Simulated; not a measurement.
# Hf2Hg: a trial structure relaxed

Where does Hf2Hg go from the start given, cubic Laves (C15) type (Fd-3m, No. 227)?

Program: an electronic-structure code. Level of theory: DFT PBE, scalar-relativistic, plane waves, PAW. These are calculated values, not measurements.

### 1 The starting structure

It takes space group Fd-3m (No. 227, cubic). Conventional cell: a = 8.028 Å, b = 8.028 Å, c = 8.028 Å, α = 90.00°, β = 90.00°, γ = 90.00°. Hf (site symmetry -3m) has 6 Hf at 2.84 Å as nearest neighbours. Hg (site symmetry -43m) is surrounded by 12 Hf at 3.33 Å and 4 Hg at 3.48 Å.

As a file:

```xyz
6
Lattice="0.0000 4.0141 4.0141 4.0141 0.0000 4.0141 4.0141 4.0141 0.0000" Properties=species:S:1:pos:R:3 pbc="T T T"
Hf    5.0177    5.0177    5.0177
Hf    5.0177    3.0106    3.0106
Hf    3.0106    3.0106    5.0177
Hf    3.0106    5.0177    3.0106
Hg    0.0000    0.0000    0.0000
Hg    2.0071    2.0071    2.0071
```

### 2 A first look at the start

The input, input.yaml:

```yaml
crystal:
  lattice:
    - [0.0, 4.0141440694, 4.0141440694]
    - [4.0141440694, 0.0, 4.0141440694]
    - [4.0141440694, 4.0141440694, 0.0]
  atoms:
    - { symbol: Hf, position: [0.625, 0.625, 0.625] }
    - { symbol: Hf, position: [0.125, 0.625, 0.625] }
    - { symbol: Hf, position: [0.625, 0.625, 0.125] }
    - { symbol: Hf, position: [0.625, 0.125, 0.625] }
    - { symbol: Hg, position: [0.0, 0.0, 0.0] }
    - { symbol: Hg, position: [0.25, 0.25, 0.25] }
basis:
  ecutwfc: 420
kpoints:
  mp_grid: { grid: [4, 4, 4] }
hamiltonian:
  xc: pbe
scf:
  occupations: { method: gaussian, width: 0.1 }
  lower_state_search: "off"
output:
  forces: true
  stress: true
  eigenvalues: true
```

Started as:

```sh
$ dft run input.yaml --threads 1 --pin off --max-ram 2560MiB --backend cpu --events-out ev --progress --plain --runs-dir out
```

What it wrote (excerpt; [...] marks lines left out):

```text
[...]
SCF converged after 8 iterations
Free energy (F): -90509.780728 eV
[...]
E sigma→0 (E₀):  -90509.756121 eV
Entropy (-TS):   -0.049214 eV (-8.202 meV/atom)
Fermi energy:    19.397054 eV
[...]
--- Forces (eV/Å), atoms counted from 1 ---
  atom   1  Hf     0.00000000    -0.00000000    -0.00000000
  atom   2  Hf     0.00000000    -0.00000000     0.00000000
  atom   3  Hf     0.00000000    -0.00000000     0.00000000
  atom   4  Hf     0.00000000    -0.00000000    -0.00000000
  atom   5  Hg     0.00000000    -0.00000000     0.00000000
  atom   6  Hg     0.00000000     0.00000000    -0.00000000
[...]
--- Stress (GPa, compression-positive) ---
        4.265560       0.000000      -0.000000
        0.000000       4.265560      -0.000000
        0.000000       0.000000       4.265560
  P = ⅓ Tr σ = 4.2656 GPa (42.656 kbar)
--- Band table (eV; the first three rows and the last of 8) ---
[...]
```

Wall time 4.5 s (1 thread of Arm Neoverse V2, shared host); peak memory 0.43 GiB.

The probe gives pressure 4.3 GPa, largest force 0.00 eV/Å, gap on this mesh none (metal). Stress or forces are large, so a loose relaxation on a coarse mesh comes first.

### 3 Coarse relaxation

Changes to input.yaml since step 2:

```diff
@@ -25 +25,6 @@
   eigenvalues: true
+relax:
+  adjacent_minimum: "off"
+  f_tol: 0.04
+  max_steps: 70
+  cell: { stress_tol: 0.4 }
```

Started as:

```sh
$ dft run input.yaml --threads 1 --pin off --max-ram 2560MiB --backend cpu --events-out ev --progress --plain --runs-dir out
```

What it wrote:

```text
Warning: RAYON_NUM_THREADS=1 ignored (pool sized by the plan → 1); use --threads N
Engine: dft, aarch64-unknown-linux-gnu
Pseudopotentials: kind: paw
Pseudopotential: Hf, paw, valence charge 26, recommended cutoff 420 eV (normal), Hf.paw
Pseudopotential: Hg, paw, valence charge 20, recommended cutoff 420 eV (normal), Hg.paw
Functional definition: PBE
  parameter kappa = 0.804
  parameter beta = 0.06672455060314922
  exchange = pbe_x(kappa = kappa, mu = beta*pi^2/3)
  correlation = pbe_c(beta = beta)
Crystal: 6 atoms, lattice volume = 129.363 Å³
Basis set: ecut = 420 eV, 2565 PW (Γ), exchange–correlation on 80×80×80 points (8 copies of the dense FFT grid, shifted against one another)
Bands: 87, of which v1, the nominal top of the filled ones, is band 72 counted from 1 (71 counted from 0)
Symmetry: 48 space group operations
Space group: Fd-3m (ITA 227), of the structure as read, at distance tolerance 5.1e-5 Å
k-points: 8 of 64
Non-local potential: Hf, projectors of the file, l = 0: 3, l = 1: 2, l = 2: 2, l = 3: 3
Non-local potential: Hg, projectors of the file, l = 0: 3, l = 1: 2, l = 2: 2, l = 3: 1
PAW form: soft (Blöchl's): semilocal exchange-correlation on the pseudo side does not see the compensation charge
PAW one-centre angular grid: Hf, 590 points (default); XC on 64 Gauss nodes
PAW one-centre angular grid: Hg, 590 points (default); XC on 64 Gauss nodes
Initial density: superposition of atomic densities (neutral atoms: chi_scale 0, normalization atom), corrected by the library's trained network
Initial wavefunctions: pseudopotential atomic-orbital guess
Functional: x = pbe(κ = 0.804, μ = 0.2195149727645171), c = pbe(β = 0.06672455060314922)
SCF iter   1: F=—  HF=-90509.807930 eV  |F-HF|=—  |Δ(HF+E_count)|=         —  Δρ=7.26e-3  dr2=1.03e-1  ethr=1.77e-3  ⟨swp⟩=4.9  Hψ=2061  notcnv=0  defer=4
preconditioner: auto → Kerker (q_TF=auto, 2.777 Å⁻¹)  [metal: Δε(μ)=0.053 eV  Ē_g=16.053 eV  σ=0.100 eV  W_gap=0.29  n_scr=58 (ndim 8)  ℏωp=35.8 eV  f_vac=0.000  D(μ)=9.28/eV (n_scr^D=112)]
SCF iter   2: F=—  HF=-90509.788668 eV  |F-HF|=—  |Δ(HF+E_count)|=   1.93e-2  Δρ=4.24e-3  dr2=3.63e-2  ethr=7.16e-5  ⟨swp⟩=1.2  Hψ=811  notcnv=0  defer=10
SCF iter   3: F=—  HF=-90509.780774 eV  |F-HF|=—  |Δ(HF+E_count)|=   7.89e-3  Δρ=6.21e-4  dr2=4.55e-4  ethr=2.52e-5  ⟨swp⟩=2.0  Hψ=701  notcnv=0  defer=10
SCF iter   4: F=—  HF=-90509.780828 eV  |F-HF|=—  |Δ(HF+E_count)|=   5.37e-5  Δρ=3.76e-4  dr2=1.48e-4  ethr=3.16e-7  ⟨swp⟩=2.0  Hψ=1154  notcnv=0  defer=10
SCF iter   5: F=—  HF=-90509.780712 eV  |F-HF|=—  |Δ(HF+E_count)|=   1.16e-4  Δρ=1.22e-4  dr2=2.00e-5  ethr=1.03e-7  ⟨swp⟩=2.5  Hψ=1188  notcnv=0  defer=10
SCF iter   6: F=—  HF=-90509.780728 eV  |F-HF|=—  |Δ(HF+E_count)|=   1.53e-5  Δρ=4.31e-5  dr2=2.39e-6  ethr=1.39e-8  ⟨swp⟩=2.4  Hψ=919  notcnv=0  defer=10
SCF iter   7: F=—  HF=-90509.780728 eV  |F-HF|=—  |Δ(HF+E_count)|=   2.17e-7  Δρ=1.15e-5  dr2=2.09e-7  ethr=1.66e-9  ⟨swp⟩=2.8  Hψ=1203  notcnv=0  defer=10
SCF iter   8: F=-90509.780728 eV  HF=-90509.780728 eV  |F-HF|=1.65e-8  |Δ(HF+E_count)|=   6.11e-8  Δρ=2.64e-6  dr2=9.81e-9  ethr=6.94e-11  ⟨swp⟩=10.5  Hψ=3296  notcnv=0
SCF 1 converged in 8 iterations: F = -90509.780728 eV  dr2 = 9.81e-9
relax step   1: F+E_penalty+E_count = -90509.78072780 eV  Δ(F+E_penalty+E_count) = +0.000e0 eV  max|allowed force component| = 2.621e-17 eV/Å  Δτ_max = 0.0000 Å  P = +4.266 GPa  Ω = 129.363 Å³  (8 SCF iters, dr2 threshold 1.00e-7 eV, accepted)
Crystal: 6 atoms, lattice volume = 141.624 Å³
Basis set: ecut = 420 eV, 2733 PW (Γ), exchange–correlation on 80×80×80 points (8 copies of the dense FFT grid, shifted against one another)
Initial density: handed on by an earlier stage of this run
Initial wavefunctions: those handed on with the density
iter 1 solved again at ethr=1.00e-3 eV; its pass at ethr=3.10e-3 eV (dr2=1.45e0 eV) is discarded
SCF iter   1: F=—  HF=-90510.175534 eV  |F-HF|=—  |Δ(HF+E_count)|=         —  Δρ=1.64e-2  dr2=1.45e0  ethr=1.00e-3  ⟨swp⟩=1.9  Hψ=3088  notcnv=0
preconditioner: auto → Resta (q_TF=auto, 2.736 Å⁻¹)  ε∞=5.6  [insulator: Δε(μ)=0.255 eV  Ē_g=15.916 eV  σ=0.100 eV  W_gap=0.65  n_scr=58 (ndim 8)  ℏωp=34.2 eV  f_vac=0.000  D(μ)=8.66/eV (n_scr^D=88)  ε∞_Penn≈5.6]
SCF iter   2: F=—  HF=-90509.900340 eV  |F-HF|=—  |Δ(HF+E_count)|=   2.75e-1  Δρ=7.40e-3  dr2=3.36e-1  ethr=1.00e-3  ⟨swp⟩=2.0  Hψ=871  notcnv=0
SCF iter   3: F=—  HF=-90509.823912 eV  |F-HF|=—  |Δ(HF+E_count)|=   7.64e-2  Δρ=2.16e-3  dr2=4.91e-3  ethr=2.33e-4  ⟨swp⟩=2.0  Hψ=1183  notcnv=0  defer=25
SCF iter   4: F=—  HF=-90509.823422 eV  |F-HF|=—  |Δ(HF+E_count)|=   4.89e-4  Δρ=6.91e-4  dr2=1.31e-3  ethr=3.41e-6  ⟨swp⟩=2.0  Hψ=1198  notcnv=0  defer=25
SCF iter   5: F=—  HF=-90509.822818 eV  |F-HF|=—  |Δ(HF+E_count)|=   6.04e-4  Δρ=2.86e-4  dr2=1.54e-4  ethr=9.12e-7  ⟨swp⟩=2.1  Hψ=1145  notcnv=0  defer=25
SCF iter   6: F=—  HF=-90509.822815 eV  |F-HF|=—  |Δ(HF+E_count)|=   2.88e-6  Δρ=1.14e-4  dr2=1.86e-5  ethr=1.07e-7  ⟨swp⟩=2.0  Hψ=1195  notcnv=0  defer=25
SCF iter   7: F=—  HF=-90509.822813 eV  |F-HF|=—  |Δ(HF+E_count)|=   2.17e-6  Δρ=2.53e-5  dr2=7.45e-7  ethr=1.29e-8  ⟨swp⟩=2.0  Hψ=1197  notcnv=0  defer=25
SCF iter   8: F=-90509.822813 eV  HF=-90509.822813 eV  |F-HF|=1.26e-8  |Δ(HF+E_count)|=   1.65e-7  Δρ=6.56e-6  dr2=5.39e-8  ethr=4.17e-10  ⟨swp⟩=9.1  Hψ=3183  notcnv=0
SCF 2 converged in 8 iterations: F = -90509.822813 eV  dr2 = 5.39e-8
relax step   2: F+E_penalty+E_count = -90509.82281346 eV  Δ(F+E_penalty+E_count) = -4.209e-2 eV  max|allowed force component| = 5.860e-17 eV/Å  Δτ_max = 0.0000 Å  P = -2.588 GPa  Ω = 141.624 Å³  energy of the carried Pulay correction = -3.477e-3 eV  (8 SCF iters, dr2 threshold 6.00e-7 eV, accepted)
Crystal: 6 atoms, lattice volume = 136.731 Å³
Basis set: ecut = 420 eV, 2685 PW (Γ), exchange–correlation on 80×80×80 points (8 copies of the dense FFT grid, shifted against one another)
iter 1 solved again at ethr=1.51e-4 eV; its pass at ethr=3.10e-3 eV (dr2=2.18e-1 eV) is discarded
SCF iter   1: F=—  HF=-90509.915490 eV  |F-HF|=—  |Δ(HF+E_count)|=         —  Δρ=6.49e-3  dr2=2.14e-1  ethr=1.51e-4  ⟨swp⟩=1.6  Hψ=2905  notcnv=0
preconditioner: auto → Kerker (q_TF=auto, 2.752 Å⁻¹)  [metal: Δε(μ)=0.090 eV  Ē_g=15.917 eV  σ=0.100 eV  W_gap=0.46  n_scr=58 (ndim 8)  ℏωp=34.8 eV  f_vac=0.000  D(μ)=11.27/eV (n_scr^D=136)]
SCF iter   2: F=—  HF=-90509.883729 eV  |F-HF|=—  |Δ(HF+E_count)|=   3.18e-2  Δρ=3.27e-3  dr2=6.60e-2  ethr=1.48e-4  ⟨swp⟩=1.1  Hψ=697  notcnv=0
preconditioner: auto → Resta (q_TF=auto, 2.752 Å⁻¹)  ε∞=5.8  [insulator: Δε(μ)=0.133 eV  Ē_g=15.923 eV  σ=0.100 eV  W_gap=0.59  n_scr=58 (ndim 8)  ℏωp=34.8 eV  f_vac=0.000  D(μ)=10.43/eV (n_scr^D=112)  ε∞_Penn≈5.8]
SCF iter   3: F=—  HF=-90509.869219 eV  |F-HF|=—  |Δ(HF+E_count)|=   1.45e-2  Δρ=7.71e-4  dr2=1.97e-3  ethr=4.58e-5  ⟨swp⟩=2.0  Hψ=789  notcnv=0
SCF iter   4: F=—  HF=-90509.869015 eV  |F-HF|=—  |Δ(HF+E_count)|=   2.04e-4  Δρ=6.71e-4  dr2=4.37e-4  ethr=1.37e-6  ⟨swp⟩=2.0  Hψ=1378  notcnv=0
SCF iter   5: F=—  HF=-90509.868274 eV  |F-HF|=—  |Δ(HF+E_count)|=   7.41e-4  Δρ=2.30e-4  dr2=5.74e-5  ethr=3.03e-7  ⟨swp⟩=2.0  Hψ=1154  notcnv=0
SCF iter   6: F=—  HF=-90509.868256 eV  |F-HF|=—  |Δ(HF+E_count)|=   1.75e-5  Δρ=4.03e-5  dr2=2.47e-6  ethr=3.99e-8  ⟨swp⟩=2.2  Hψ=1163  notcnv=0
SCF iter   7: F=-90509.868256 eV  HF=-90509.868256 eV  |F-HF|=2.09e-7  |Δ(HF+E_count)|=   2.48e-7  Δρ=8.14e-6  dr2=8.68e-8  ethr=4.17e-10  ⟨swp⟩=8.6  Hψ=3297  notcnv=0
SCF 3 converged in 7 iterations: F = -90509.868256 eV  dr2 = 8.68e-8
relax step   3: F+E_penalty+E_count = -90509.86825614 eV  Δ(F+E_penalty+E_count) = -4.544e-2 eV  max|allowed force component| = 8.095e-17 eV/Å  Δτ_max = 0.0000 Å  P = -0.220 GPa  Ω = 136.731 Å³  energy of the carried Pulay correction = -2.128e-3 eV  (7 SCF iters, dr2 threshold 6.00e-7 eV, accepted)
Initial wavefunctions: pseudopotential atomic-orbital guess (no wavefunctions were taken with the density)
iter 1 solved again at ethr=9.79e-9 eV; its pass at ethr=3.10e-3 eV (dr2=1.41e-5 eV) is discarded
SCF iter   1: F=—  HF=-90509.869894 eV  |F-HF|=—  |Δ(HF+E_count)|=         —  Δρ=2.82e-4  dr2=4.55e-6  ethr=9.79e-9  ⟨swp⟩=4.1  Hψ=4576  notcnv=0
preconditioner: auto → Resta (q_TF=auto, 2.752 Å⁻¹)  ε∞=5.8  [insulator: Δε(μ)=0.196 eV  Ē_g=15.934 eV  σ=0.100 eV  W_gap=0.67  n_scr=58 (ndim 8)  ℏωp=34.8 eV  f_vac=0.000  D(μ)=9.59/eV (n_scr^D=112)  ε∞_Penn≈5.8]
SCF iter   2: F=—  HF=-90509.870194 eV  |F-HF|=—  |Δ(HF+E_count)|=   3.00e-4  Δρ=1.45e-4  dr2=1.76e-6  ethr=3.16e-9  ⟨swp⟩=2.9  Hψ=1253  notcnv=0
SCF iter   3: F=—  HF=-90509.870262 eV  |F-HF|=—  |Δ(HF+E_count)|=   6.81e-5  Δρ=8.14e-5  dr2=4.49e-7  ethr=1.22e-9  ⟨swp⟩=2.0  Hψ=1110  notcnv=0
SCF iter   4: F=—  HF=-90509.870290 eV  |F-HF|=—  |Δ(HF+E_count)|=   2.81e-5  Δρ=2.78e-5  dr2=5.27e-8  ethr=3.12e-10  ⟨swp⟩=2.4  Hψ=1053  notcnv=0
iter 5 did not close the SCF: its close was put off for the readings that it lacked (scf_convergence_deferred on its scf_iter line)
SCF iter   5: F=-90509.870294 eV  HF=-90509.870294 eV  |F-HF|=1.16e-7  |Δ(HF+E_count)|=   3.56e-6  Δρ=5.10e-6  dr2=2.59e-9  ethr=3.66e-11  ⟨swp⟩=2.9  Hψ=1337  notcnv=0
SCF iter   6: F=-90509.870294 eV  HF=-90509.870294 eV  |F-HF|=1.53e-9  |Δ(HF+E_count)|=   1.15e-7  Δρ=5.96e-7  dr2=6.07e-11  ethr=1.80e-12  ⟨swp⟩=4.6  Hψ=2539  notcnv=0
SCF 4 converged in 6 iterations: F = -90509.870294 eV  dr2 = 6.07e-11
relax step   4: F+E_penalty+E_count = -90509.87029382 eV  Δ(F+E_penalty+E_count) = -2.038e-3 eV  max|allowed force component| = 7.401e-17 eV/Å  Δτ_max = 0.0000 Å  P = -0.227 GPa  Ω = 136.731 Å³  stress off target by 2.27e-1 GPa  SCF on the basis re-selected at this cell (its energy is not comparable with the rows above)  (6 SCF iters)
basis re-selected at this cell: Δ(F+E_penalty+E_count) = -2.038e-3 eV, ΔP = -0.007 GPa vs the last step (what re-selecting the basis moved, of the pressure what is left beyond the Pulay correction that the steps carried, after the strain that the cell walked since its last selection, with what the two solves' SCF thresholds leave and, on support functions, any second-order correction that the steps lacked; it is no measure of the basis error at this ecutwfc). This SCF's stress stands 2.27e-1 GPa from its target on what of the cell is left free (relax.cell.stress_tol is 4.00e-1 GPa) and its largest allowed force component is 7.40e-17 eV/Å (relax.f_tol is 4.00e-2 eV/Å): within both
SCF converged after 6 iterations
Free energy (F): -90509.870294 eV
Harris-Foulkes:  -90509.870294 eV  (|F-HF|=1.53e-9)
Internal energy: -90509.822350 eV  (E = F + TS)
E sigma→0 (E₀):  -90509.846322 eV
Entropy (-TS):   -0.047944 eV (-7.991 meV/atom)
Fermi energy:    18.199166 eV
--- Per-component energies (eV) ---
  E_band       = -679.750051
  E_kinetic    = 2914.171118
  E_local      = -26766.446396  (includes V_loc(G=0)·N_el)
  E_nonlocal   = -4835.318056
  E_hartree    = 12398.286435
  E_xc         = -1644.758683
  E_vxc        = -1594.211457  (∫ρ·V_xc dr)
  E_paw        = -47598.693604  (= ΣΔE_a)
  E_vpaw       = 4805.480136  (= ΣTr[D̂ρ^β])
  E_aug_tail   = 0.001875  (compensation charges beyond the density's cutoff)
  E_ewald      = -24977.065040
  E_smearing   = -0.047944  (= −TS)
  E_closure    = -0.000000  (closes the sum)
  Σ components = -90509.870294   (vs F -90509.870294, Δ=0.00e0)
--- Forces (eV/Å), atoms counted from 1 ---
  atom   1  Hf     0.00000000    -0.00000000     0.00000000
  atom   2  Hf     0.00000000    -0.00000000    -0.00000000
  atom   3  Hf     0.00000000    -0.00000000     0.00000000
  atom   4  Hf     0.00000000    -0.00000000    -0.00000000
  atom   5  Hg    -0.00000000     0.00000000    -0.00000000
  atom   6  Hg     0.00000000     0.00000000    -0.00000000
  max |Σ_I F_I| component: 2.78e-17 eV/Å
--- Stress (GPa, compression-positive) ---
       -0.227272      -0.000000      -0.000000
       -0.000000      -0.227272      -0.000000
       -0.000000      -0.000000      -0.227272
  P = ⅓ Tr σ = -0.2273 GPa (-2.273 kbar)
--- Band table (eV; the first three rows and the last of 8) ---
  k-point 0: bands = ["-96.9006", "-96.9005", "-45.3157", "-45.3157", "-45.3157", "-45.3131", "-45.3131", "-45.3131", "-43.7124", "-43.5826", "-43.5826", "-43.5826", "-13.3055", "-12.7475", "-12.7475", "-12.7475", "-12.5756", "-12.5756", "-12.0456", "-12.0456", "-12.0456", "-11.7436", "-11.7436", "-11.7436", "6.3267", "6.3394", "6.3398", "6.3398", "6.3398", "6.3474", "6.3474", "6.3533", "6.3533", "6.3533", "6.3604", "6.3604", "6.3604", "6.3854", "6.3886", "6.3886", "6.3886", "6.4258", "6.4258", "6.4348", "6.4348", "6.4348", "6.4418", "6.4418", "6.4418", "6.4756", "6.4756", "6.4756", "10.0919", "11.0370", "11.0370", "11.0370", "11.0541", "11.0541", "11.4193", "11.4193", "11.4193", "11.4467", "11.4467", "13.5970", "15.6870", "15.6870", "15.6870", "16.1800", "16.1800", "16.1800", "16.2946", "17.6950", "17.6950", "19.5932", "19.5932", "19.5932", "21.5808", "21.8745", "22.2068", "22.2068", "22.2068", "22.2172", "22.2172", "22.2172", "22.7982", "22.7982", "23.4515"]
  k-point 1: bands = ["-96.9006", "-96.9005", "-45.3158", "-45.3158", "-45.3156", "-45.3133", "-45.3130", "-45.3130", "-43.6989", "-43.5963", "-43.5826", "-43.5826", "-13.1838", "-12.6978", "-12.6974", "-12.6974", "-12.5333", "-12.5333", "-12.1252", "-12.1252", "-12.0455", "-11.9485", "-11.7659", "-11.7659", "6.3344", "6.3428", "6.3445", "6.3473", "6.3473", "6.3519", "6.3519", "6.3549", "6.3549", "6.3577", "6.3594", "6.3671", "6.3671", "6.3810", "6.3824", "6.3896", "6.3896", "6.4177", "6.4177", "6.4261", "6.4301", "6.4301", "6.4335", "6.4415", "6.4415", "6.4581", "6.4581", "6.4756", "10.6279", "10.9700", "10.9700", "11.0736", "11.1335", "11.1335", "11.3211", "11.3655", "11.3655", "11.4720", "11.4720", "13.9012", "14.3905", "15.9073", "16.0932", "16.0932", "16.4856", "16.4856", "17.8342", "17.8342", "18.0365", "18.8330", "19.2531", "19.2531", "20.3864", "21.0259", "21.0259", "21.7317", "22.0457", "22.2746", "22.2746", "22.6579", "22.6579", "22.9584", "23.0774"]
  k-point 2: bands = ["-96.9006", "-96.9006", "-45.3159", "-45.3159", "-45.3155", "-45.3135", "-45.3130", "-45.3130", "-43.6801", "-43.6154", "-43.5826", "-43.5826", "-13.0585", "-12.6645", "-12.6645", "-12.4838", "-12.3739", "-12.3739", "-12.3209", "-12.3103", "-12.3103", "-12.0454", "-11.7825", "-11.7825", "6.3373", "6.3494", "6.3506", "6.3506", "6.3524", "6.3524", "6.3581", "6.3615", "6.3641", "6.3678", "6.3678", "6.3690", "6.3773", "6.3809", "6.3809", "6.3932", "6.3932", "6.4008", "6.4008", "6.4049", "6.4256", "6.4256", "6.4322", "6.4355", "6.4355", "6.4422", "6.4422", "6.4756", "10.9552", "11.0163", "11.0163", "11.0704", "11.0704", "11.1329", "11.3887", "11.3887", "11.4454", "11.4454", "12.3371", "12.3876", "14.4089", "16.3562", "16.6147", "16.6147", "16.9701", "16.9701", "17.8205", "17.8205", "17.9384", "18.3667", "19.3251", "19.3251", "19.6062", "19.6062", "20.8652", "21.1896", "21.8995", "22.3117", "22.3117", "22.3593", "22.3593", "22.5230", "22.5230"]
  k-point 7: bands = ["-96.9006", "-96.9006", "-45.3161", "-45.3161", "-45.3144", "-45.3144", "-45.3128", "-45.3128", "-43.6478", "-43.6478", "-43.5826", "-43.5826", "-12.7629", "-12.7629", "-12.5846", "-12.5846", "-12.3717", "-12.3717", "-12.3606", "-12.3606", "-12.1521", "-12.1521", "-11.8709", "-11.8709", "6.3508", "6.3508", "6.3551", "6.3551", "6.3564", "6.3564", "6.3646", "6.3646", "6.3687", "6.3687", "6.3722", "6.3722", "6.3728", "6.3728", "6.3843", "6.3843", "6.3941", "6.3941", "6.4055", "6.4055", "6.4166", "6.4166", "6.4271", "6.4271", "6.4408", "6.4408", "6.4454", "6.4454", "10.9123", "10.9123", "11.0910", "11.0910", "11.1809", "11.1809", "11.2323", "11.2323", "11.5646", "11.5646", "12.9961", "12.9961", "14.4544", "14.4544", "16.9947", "16.9947", "17.1627", "17.1627", "17.5533", "17.5533", "18.4921", "18.4921", "18.8581", "18.8581", "19.9588", "19.9588", "20.6191", "20.6191", "21.2137", "21.2137", "22.2957", "22.2957", "22.9082", "22.9082", "24.0675"]
--- Relaxed structure (3 steps of the walk, 3 accepted, 1 SCFs on fresh bases) ---
  F+E_penalty+E_count = -90509.87029382 eV   max|allowed force component| = 7.401e-17 eV/Å   (the final SCF, on the basis selected at the relaxed cell)
  cell:  # Å, volume = 136.7307 Å³
    - [-4.9679877320732e-34, 4.088951696250986, 4.088951696250986]
    - [4.088951696250986, -5.732293537007537e-35, 4.088951696250986]
    - [4.088951696250986, 4.088951696250986, -4.458450528783642e-35]
  atoms:
    - { symbol: Hf, position: [0.625, 0.625, 0.625] }
    - { symbol: Hf, position: [0.125, 0.625, 0.625] }
    - { symbol: Hf, position: [0.625, 0.625, 0.125] }
    - { symbol: Hf, position: [0.625, 0.125, 0.625] }
    - { symbol: Hg, position: [1.5692152956162355e-34, -1.2892880953034366e-34, -5.717436277729726e-35] }
    - { symbol: Hg, position: [0.24999999999999997, 0.24999999999999997, 0.24999999999999997] }
```

Run time: 22 s. Hardware: 1 thread of Arm Neoverse V2, shared host; peak memory 0.45 GiB.

Relaxation path:

```
step  energy from step 1 (eV/cell)  largest force component (eV/Å)  pressure (GPa)  volume (Å³)
   1                        0.0000                          0.0000            4.27       129.36
   2                       -0.0421                          0.0000           -2.59       141.62
   3                       -0.0875                          0.0000           -0.22       136.73
   4                       -0.0896                          0.0000           -0.23       136.73
```

Step 1 is the start. Step 4 repeats the geometry before it on a plane-wave basis chosen anew for that cell, so its energy need not be comparable with the rows above.

Lengths and angles in the start's conventional setting:

|  | before | after | change |
| --- | --- | --- | --- |
| a (Å) | 8.028 | 8.178 | +1.9 % |
| b (Å) | 8.028 | 8.178 | +1.9 % |
| c (Å) | 8.028 | 8.178 | +1.9 % |
| volume (Å³/atom) | 21.56 | 22.79 | +5.7 % |
| shortest distance (Å) | 2.838 | 2.891 | +1.9 % |
| space group (0.01 Å) | Fd-3m | Fd-3m | same |

Forces and stress were held to the start's 48 operations: a distortion of lower symmetry was not tested.

(Continued in part 2 of 2.)
